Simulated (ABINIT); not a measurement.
# Hf2N (F-43m) in ABINIT: reference runs

Aim: a first look at Hf2N with PBE, on the cell as given and on a disturbed one.

All numbers are computed with ABINIT 10.8.3 (patched build); they aren't measurements. Logs are shortened: lines on timing, memory, paths and dates and some standing lists are left out, and cuts for length are marked. The log counts tension as positive stress, the text compression.

**1. The structure**

The structure is cubic, space group F-43m (No. 216). Conventional cell: a = 6.173 Å, b = 6.173 Å, c = 6.173 Å, α = 90.00°, β = 90.00°, γ = 90.00°. Around Hf (site symmetry -43m) lie 4 Hf at 2.67 Å. Hf (site symmetry -43m) has 4 Hf at 2.67 Å and 4 N at 2.67 Å as nearest neighbours. N (site symmetry -43m) has 4 Hf at 2.67 Å as nearest neighbours.

The cell was built by a generator and needn't be a form met in nature.

**2. Single point, PBE**

run.abi

```
pp_dirpath "./"
pseudos "Hf.GGA_PBE-JTH.xml, N.GGA_PBE-JTH.xml"

structure "poscar:POSCAR"
natom 3

ecut 26.0
pawecutdg 48.0
pawxcdev 0

kptopt 1
ngkpt 8 8 8
nshiftk 1
shiftk 0.0 0.0 0.0

ixc 11

nband 19
occopt 3
tsmear 0.05 eV

nstep 100
tolvrs 1.0e-9

iomode 3
prtwf 0
prtden 0
prteig 0
prtebands 0
enunit 2
```

POSCAR

```
Hf2N
1.0
    0.0000000000      3.0865200000      3.0865200000
    3.0865200000      0.0000000000      3.0865200000
    3.0865200000      3.0865200000      0.0000000000
Hf N
2 1
Direct
    0.2500000000      0.2500000000      0.2500000000  Hf
    0.0000000000      0.0000000000      0.0000000000  Hf
    0.7500000000      0.7500000000      0.7500000000  N
```

Potentials or basis: JTH PAW PBE v2.0.

Command:

```
$ abinit run.abi > log 2>&1
```

run.abo:

```text
.Version 10.8.3 of ABINIT
 Symmetries : space group F-4 3 m (#216); Bravais cF (face-center cubic)
================================================================================
 Values of the parameters that define the memory need of the present run
     intxc =       0    ionmov =       0      iscf =      17    lmnmax =      18
     lnmax =       6     mgfft =      40  mpssoang =       3    mqgrid =    3001
     natom =       3  nloc_mem =       2    nspden =       1   nspinor =       1
    nsppol =       1      nsym =      24    n1xccc =       1    ntypat =       2
    occopt =       3   xclevel =       2
       mpw =        2541          nfft =       64000          nkpt =          29
 PAW method is used; the additional fine FFT grid is defined by:
   mgfftf=        54    nfftf =    157464
================================================================================
================================================================================

--------------------------------------------------------------------------------
------------- Echo of variables that govern the present computation ------------
--------------------------------------------------------------------------------
 -outvars: echo values of preprocessed input variables --------
            acell      1.0000000000E+00  1.0000000000E+00  1.0000000000E+00 Bohr
              amu      1.78490000E+02  1.40067400E+01
             ecut      2.60000000E+01 Hartree
           enunit           2
              ixc          11
         kptrlatt        8    0    0      0    8    0      0    0    8
          kptrlen      6.59892128E+01
            natom           3
            nband          19
            ngfft          40      40      40
          ngfftdg          54      54      54
             nkpt          29
            nstep         100
             nsym          24
           ntypat           2
           occopt           3
        pawecutdg      4.80000000E+01 Hartree
         pawxcdev           0
           prtden           0
        prtebands           0
           prteig           0
            prtwf           0
            rprim      0.0000000000E+00  5.8326774821E+00  5.8326774821E+00
                       5.8326774821E+00  0.0000000000E+00  5.8326774821E+00
                       5.8326774821E+00  5.8326774821E+00  0.0000000000E+00
          spgroup         216
           tolvrs      1.00000000E-09
           tsmear      1.83746611E-03 Hartree
            typat      1  1  2
           useylm           1
           xangst      1.5432600000E+00  1.5432600000E+00  1.5432600000E+00
                       0.0000000000E+00  0.0000000000E+00  0.0000000000E+00
                       4.6297800000E+00  4.6297800000E+00  4.6297800000E+00
            xcart      2.9163387411E+00  2.9163387411E+00  2.9163387411E+00
                       0.0000000000E+00  0.0000000000E+00  0.0000000000E+00
                       8.7490162232E+00  8.7490162232E+00  8.7490162232E+00
             xred      2.5000000000E-01  2.5000000000E-01  2.5000000000E-01
                       0.0000000000E+00  0.0000000000E+00  0.0000000000E+00
                       7.5000000000E-01  7.5000000000E-01  7.5000000000E-01
            znucl       72.00000    7.00000

================================================================================

 chkinp: Checking input parameters for consistency.

================================================================================
== DATASET  1 ==================================================================

--- !DatasetInfo
iteration_state: {dtset: 1, }
dimensions: {natom: 3, nkpt: 29, mband: 19, nsppol: 1, nspinor: 1, nspden: 1, mpw: 2541, }
cutoff_energies: {ecut:  26.0, pawecutdg:  48.0, }
electrons: {nelect:   2.90000000E+01, charge:   0.00000000E+00, occopt:   3.00000000E+00, tsmear:   1.83746611E-03, }
meta: {optdriver: 0, ionmov: 0, optcell: 0, iscf: 17, paral_kgb: 0, }
...

 Exchange-correlation functional for the present dataset will be:
  GGA: Perdew-Burke-Ernzerhof functional - ixc=11
  J.P.Perdew, K.Burke, M.Ernzerhof, PRL 77, 3865 (1996)

 Real(R)+Recip(G) space primitive vectors, cartesian coordinates (Bohr,Bohr^-1):
 R(1)=  0.0000000  5.8326775  5.8326775  G(1)= -0.0857239  0.0857239  0.0857239
 R(2)=  5.8326775  0.0000000  5.8326775  G(2)=  0.0857239 -0.0857239  0.0857239
 R(3)=  5.8326775  5.8326775  0.0000000  G(3)=  0.0857239  0.0857239 -0.0857239
 Unit cell volume ucvol=  3.9685685E+02 bohr^3
 Angles (23,13,12)=  6.00000000E+01  6.00000000E+01  6.00000000E+01 degrees

[... 78 lines left out ...]
cartesian_stress_tensor: # hartree/bohr^3
- [  5.28410777E-06,   0.00000000E+00,   0.00000000E+00, ]
- [  0.00000000E+00,   5.28410777E-06,   0.00000000E+00, ]
- [  0.00000000E+00,   0.00000000E+00,   5.28410777E-06, ]
pressure_GPa:  -1.5546E-01
xred      :
- [  2.5000E-01,   2.5000E-01,   2.5000E-01, Hf]
- [  0.0000E+00,   0.0000E+00,   0.0000E+00, Hf]
- [  7.5000E-01,   7.5000E-01,   7.5000E-01,  N]
cartesian_forces: # hartree/bohr
- [ -3.46236171E-29,  -2.93338978E-29,   9.23296456E-29, ]
- [ -2.88530142E-29,  -3.14978739E-29,   9.23296456E-29, ]
- [  6.34766313E-29,   6.08317717E-29,  -1.84659291E-28, ]
force_length_stats: {min:   1.01731883E-28, max:   2.04521004E-28, mean:   1.36377210E-28, }
...

 Integrated electronic density in atomic spheres:
 ------------------------------------------------
 Atom  Sphere_radius  Integrated_density
    1        2.41119          9.68684882
    2        2.41119          9.70096252
    3        1.20497          2.34176111

================================================================================

 ----iterations are completed or convergence reached----

 Mean square residual over all n,k,spin=   26.206E-08; max=  50.193E-06
 reduced coordinates (array xred) for    3 atoms
       0.250000000000      0.250000000000      0.250000000000
       0.000000000000      0.000000000000      0.000000000000
       0.750000000000      0.750000000000      0.750000000000
 rms dE/dt=  6.2199E-28; max dE/dt=  1.0771E-27; dE/dt below (all hartree)
    1      -0.000000000000      0.000000000000      0.000000000000
    2       0.000000000000      0.000000000000      0.000000000000
    3       0.000000000000      0.000000000000     -0.000000000000

 cartesian coordinates (angstrom) at end:
    1      1.54326000000000     1.54326000000000     1.54326000000000
    2      0.00000000000000     0.00000000000000     0.00000000000000
    3      4.62978000000000     4.62978000000000     4.62978000000000

 cartesian forces (hartree/bohr) at end:
    1     -0.00000000000000    -0.00000000000000     0.00000000000000
    2     -0.00000000000000    -0.00000000000000     0.00000000000000
    3      0.00000000000000     0.00000000000000    -0.00000000000000
 frms,max,avg= 8.3507986E-29 1.8465929E-28   0.000E+00  0.000E+00  0.000E+00 h/b

 cartesian forces (eV/Angstrom) at end:
    1     -0.00000000000000    -0.00000000000000     0.00000000000000
    2     -0.00000000000000    -0.00000000000000     0.00000000000000
    3      0.00000000000000     0.00000000000000    -0.00000000000000
 frms,max,avg= 4.2941533E-27 9.4955625E-27   0.000E+00  0.000E+00  0.000E+00 e/A
 length scales=  1.000000000000  1.000000000000  1.000000000000 bohr
              =  0.529177210544  0.529177210544  0.529177210544 angstroms
 Fermi (or HOMO) energy (hartree) =  -0.03836   Average Vxc (hartree)=  -0.39461
 Eigenvalues (hartree) for nkpt=  29  k points:
 kpt#   1, nband= 19, wtk=  0.00195, kpt=  0.0000  0.0000  0.0000 (reduced coord)
  -2.32171   -2.30500   -1.18277   -1.18277   -1.18277   -1.14699   -1.14699   -1.14699
  -0.53392   -0.15392   -0.14448   -0.14448   -0.14448   -0.07224   -0.07224   -0.01335
  -0.01335   -0.01335    0.10668
      occupation numbers for kpt#   1
   2.00000    2.00000    2.00000    2.00000    2.00000    2.00000    2.00000    2.00000
   2.00000    2.00000    2.00000    2.00000    2.00000    2.00000    2.00000    0.00000
   0.00000    0.00000    0.00000
 prteigrs : prtvol=0 or 1, do not print more k-points.

 Fermi (or HOMO) energy (eV) =  -1.04396   Average Vxc (eV)= -10.73777
 Eigenvalues (   eV  ) for nkpt=  29  k points:
 kpt#   1, nband= 19, wtk=  0.00195, kpt=  0.0000  0.0000  0.0000 (reduced coord)
 -63.17691  -62.72218  -32.18470  -32.18470  -32.18470  -31.21118  -31.21118  -31.21118
 -14.52877   -4.18830   -3.93137   -3.93137   -3.93137   -1.96584   -1.96584   -0.36334
  -0.36334   -0.36334    2.90301
 prteigrs : prtvol=0 or 1, do not print more k-points.

--- !EnergyTerms
iteration_state     : {dtset: 1, }
comment             : Components of total free energy in Hartree
kinetic             :  1.65866990335326E+01
hartree             :  1.80778699440744E+01
xc                  : -2.06718529176431E+01
Ewald energy        : -8.11385361589206E+01
psp_core            :  1.37928043310706E+01
local_psp           : -1.75806988951774E+01
PAW spherical_terms : -3.89392326386225E+01
internal            : -1.09872947301686E+02
'-kT*entropy'       : -1.65755274350245E-03
total_energy        : -1.09874604854430E+02
total_energy_eV     : -2.98984031131842E+03
...

--- !EnergyTermsDC
iteration_state     : {dtset: 1, }
comment             : '"Double-counting" decomposition of free energy'
band_energy         : -2.55799688936932E+01
Ewald energy        : -8.11385361589206E+01
psp_core            :  1.37928043310706E+01
xc_dc               : -2.78534977627765E+01
PAW spherical_terms :  1.09062524654036E+01
internal            : -1.09872946018916E+02
'-kT*entropy'       : -1.65755274350245E-03
total_energy_dc     : -1.09874603571660E+02
total_energy_dc_eV  : -2.98984027641248E+03
...

--- !EnergyTermsWithPAWCore
iteration_state     : {dtset: 1, }
comment             : 'Components of total free energy, including PAW core contributions'
Total energy        : -3.02115069609297E+04
Total energy DC     : -3.02115069596469E+04
Total energy (eV)   : -8.22096984987001E+05
Total energy DC (eV): -8.22096984952095E+05
...

 Cartesian components of stress tensor (hartree/bohr^3)
  sigma(1 1)=  5.28410777E-06  sigma(3 2)=  0.00000000E+00
  sigma(2 2)=  5.28410777E-06  sigma(3 1)=  0.00000000E+00
  sigma(3 3)=  5.28410777E-06  sigma(2 1)=  0.00000000E+00

-Cartesian components of stress tensor (GPa)         [Pressure= -1.5546E-01 GPa]
- sigma(1 1)=  1.55463818E-01  sigma(3 2)=  0.00000000E+00
- sigma(2 2)=  1.55463818E-01  sigma(3 1)=  0.00000000E+00
- sigma(3 3)=  1.55463818E-01  sigma(2 1)=  0.00000000E+00

== END DATASET(S) ==============================================================
================================================================================

 -outvars: echo values of variables after computation  --------
            acell      1.0000000000E+00  1.0000000000E+00  1.0000000000E+00 Bohr
           etotal     -1.0987460357E+02
            fcart     -3.4623617088E-29 -2.9333897810E-29  9.2329645567E-29
                      -2.8853014240E-29 -3.1497873878E-29  9.2329645567E-29
                       6.3476631327E-29  6.0831771689E-29 -1.8465929113E-28
            rprim      0.0000000000E+00  5.8326774821E+00  5.8326774821E+00
                       5.8326774821E+00  0.0000000000E+00  5.8326774821E+00
                       5.8326774821E+00  5.8326774821E+00  0.0000000000E+00
           strten      5.2841077673E-06  5.2841077673E-06  5.2841077673E-06
                       0.0000000000E+00  0.0000000000E+00  0.0000000000E+00
           xangst      1.5432600000E+00  1.5432600000E+00  1.5432600000E+00
                       0.0000000000E+00  0.0000000000E+00  0.0000000000E+00
                       4.6297800000E+00  4.6297800000E+00  4.6297800000E+00
             xred      2.5000000000E-01  2.5000000000E-01  2.5000000000E-01
                       0.0000000000E+00  0.0000000000E+00  0.0000000000E+00
                       7.5000000000E-01  7.5000000000E-01  7.5000000000E-01
 Calculation completed.
```

Run time: 76 s. Hardware: 1 thread of Arm Neoverse V1, shared host; peak memory 0.19 GiB.

Results:

| Property | Result |
| --- | --- |
| Free energy | -2989.8403 eV |
| Pressure | -0.2 GPa |
| Band gap on the k mesh | none (metal or under the smearing width) |
| Valence electrons inside the program's atomic spheres | Hf 9.69, 9.70; N 2.34 |

**3. Single point, PBE (atoms moved at random, drawn with an rms of 0.05 Å)**

run.abi

```
pp_dirpath "./"
pseudos "Hf.GGA_PBE-JTH.xml, N.GGA_PBE-JTH.xml"

acell 4.3649984445 4.3649984445 4.3649984445 Angstrom
rprim
     0.0000000000     0.7071067812     0.7071067812
     0.7071067812     0.0000000000     0.7071067812
     0.7071067812     0.7071067812     0.0000000000
ntypat 2
znucl 72 7
natom 3
typat 1 1 2
xcart
     2.9160237745     2.9288148362     2.8665801675
     0.0188687116    -0.0059493310     0.0798901834
     8.7218184422     8.6571457143     8.7435335004
chkprim 0
chksymtnons 0
tolsym 1.0e-6

ecut 26.0
pawecutdg 48.0
pawxcdev 0

kptopt 1
ngkpt 8 8 8
nshiftk 1
shiftk 0.0 0.0 0.0

ixc 11

nband 19
occopt 3
tsmear 0.00183747

nstep 100
tolvrs 1.0e-9

iomode 3
prtwf 0
prteig 0
prtebands 0
enunit 2
prtden 1
prtvha 1
prtvclmb 1
prtpot 1
```

Potentials or basis: JTH PAW PBE v2.0.

Command:

```
$ abinit run.abi > log 2>&1
```

Wall time 11 min (1 thread of Arm Neoverse V1, shared host); peak memory 0.52 GiB.

The run converged. Its results:

| Property | Result |
| --- | --- |
| Free energy | -2989.8506 eV |
| Pressure | -0.2 GPa |
| Largest force | 0.310 eV/Å |
| Band gap on the k mesh | none (metal or under the smearing width) |
| Valence electrons inside the program's atomic spheres | Hf 9.68, 9.70; N 2.38 |

Forces in eV/Å, atoms in the order of the input:
```
Hf   0.009  0.020  0.012
Hf   0.099  0.195  0.183
N   -0.108 -0.215 -0.195
```

Stress tensor (GPa, compression positive):
```
-0.09  3.79  0.08
 3.79 -0.09  0.84
 0.08  0.84 -0.35
```

Levels at points of the mesh, in eV from the Fermi level:
```csv
k point,band 12,band 13,band 14,band 15,band 16,band 17,band 18,band 19
"(0.00, 0.00, 0.00)",-2.91,-2.81,-0.93,-0.91,0.62,0.66,0.77,3.73
"(0.50, 0.00, 0.00)",-3.32,-0.21,-0.13,-0.10,1.26,1.53,1.74,1.93
"(0.00, 0.50, 0.00)",-3.34,-0.14,-0.07,-0.06,1.21,1.59,1.73,1.98
"(0.50, 0.50, 0.00)",-2.56,-1.77,-1.21,0.33,0.43,0.90,1.70,2.36
"(0.00, 0.00, 0.50)",-3.35,-0.35,-0.30,-0.26,1.31,1.61,1.78,2.00
"(0.50, 0.00, 0.50)",-2.54,-1.80,-1.21,0.31,0.36,0.91,1.89,2.19
"(0.00, 0.50, 0.50)",-2.57,-1.78,-1.21,0.33,0.34,0.91,1.90,2.19
"(0.50, 0.50, 0.50)",-3.42,-0.36,-0.29,-0.25,1.23,1.78,1.96,2.04
```

The run has no spin-orbit coupling, so splittings on Hf are missing.
